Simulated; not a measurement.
# TmB2: the cost of one run

Method: DFT PBE, scalar-relativistic, plane waves, PAW; 4f electrons in the core of a trivalent norm-conserving potential.

### Step 1. The structure to begin with

The structure is hexagonal, space group P6/mmm (No. 191). Conventional cell: a = 3.469 Å, b = 3.469 Å, c = 4.354 Å, α = 90.00°, β = 90.00°, γ = 120.00°. Tm (site symmetry 6/mmm) has 2 B at 1.66 Å in its first shell of neighbours. B (site symmetry 6mm) is surrounded by 1 B at 1.03 Å and 1 Tm at 1.66 Å.

As a file:

```
CELL_PARAMETERS angstrom
3.46920 0.00000 0.00000
-1.73460 3.00442 0.00000
0.00000 0.00000 4.35367
ATOMIC_POSITIONS crystal
Tm 0.00000 0.00000 0.50000
B 0.00000 0.00000 0.11885
B 0.00000 0.00000 0.88115
```

A structure generator made this guess: random cell by space group and Wyckoff sites (P6/mmm, No. 191). The dimensions are guesses.

### Step 2. Probe: one point on a coarse mesh

input.yaml

```yaml
crystal:
  lattice:
    - [3.46920363, 0.0, 0.0]
    - [-1.73460181, 3.00441847, 0.0]
    - [0.0, 0.0, 4.3536659]
  atoms:
    - { symbol: Tm, position: [0.0, 0.0, 0.5] }
    - { symbol: B, position: [0.0, 0.0, 0.1188469] }
    - { symbol: B, position: [0.0, 0.0, 0.8811531] }
basis:
  ecutwfc: 690
kpoints:
  mp_grid: { grid: [6, 6, 4] }
hamiltonian:
  xc: pbe
  pseudopotentials:
    kind: paw
    paw: { Tm: "pseudopotentials/pbe/nc/lanthanide_3plus/Tm.nc.paw" }
scf:
  occupations: { method: gaussian, width: 0.1 }
  lower_state_search: "off"
output:
  forces: true
  stress: true
  eigenvalues: true
```

Started as:

```bash
dft run input.yaml --threads 1 --pin off --max-ram 2560MiB --backend cpu --events-out ev --progress --plain --runs-dir out
```

Q: Estimate wall time and peak memory on 1 thread of Arm Neoverse V1, shared host.

About 2.6 s, with a peak of 0.29 GiB.
